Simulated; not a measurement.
# Te2Pt: the cost of one run

Program: an electronic-structure code. Level of theory: DFT PBE, scalar-relativistic, plane waves, PAW. These are calculated values, not measurements.

**1. The system as given**

Symmetry: P-6m2, No. 187, hexagonal system. The conventional cell has a = 3.596 Å, b = 3.596 Å, c = 8.759 Å, α = 90.00°, β = 90.00°, γ = 120.00°. Around Te (site symmetry -6m2) lie 3 Pt at 2.08 Å. Te (site symmetry -6m2) has 6 Te at 3.60 Å as nearest neighbours. Around Pt (site symmetry -6m2) lie 3 Te at 2.08 Å.

Structure file:

```
CELL_PARAMETERS angstrom
3.59551 0.00000 0.00000
-1.79775 3.11380 0.00000
0.00000 0.00000 8.75882
ATOMIC_POSITIONS crystal
Te 0.66667 0.33333 0.50000
Te 0.66667 0.33333 0.00000
Pt 0.00000 0.00000 0.50000
```

A structure generator made this guess: random cell by space group and Wyckoff sites (P-6m2, No. 187). The dimensions are guesses.

**2. The guess as it stands, on a coarse mesh**

input.yaml reads:

```yaml
crystal:
  lattice:
    - [3.59550666, 0.0, 0.0]
    - [-1.79775333, 3.11380011, 0.0]
    - [0.0, 0.0, 8.7588165]
  atoms:
    - { symbol: Te, position: [0.66666667, 0.33333333, 0.5] }
    - { symbol: Te, position: [0.66666667, 0.33333333, 0.0] }
    - { symbol: Pt, position: [0.0, 0.0, 0.5] }
basis:
  ecutwfc: 420
kpoints:
  mp_grid: { grid: [6, 6, 2] }
hamiltonian:
  xc: pbe
scf:
  occupations: { method: gaussian, width: 0.1 }
  lower_state_search: "off"
output:
  forces: true
  stress: true
  eigenvalues: true
```

On the command line:

```
> dft run input.yaml --threads 1 --pin off --max-ram 2560MiB --backend cpu --events-out ev --progress --plain --runs-dir out
```

**Question.** How long does this run take on 1 thread of Intel Xeon 6975P-C (Granite Rapids), shared host, and how much memory does it need?

About 1.8 s, with a peak of 0.39 GiB.
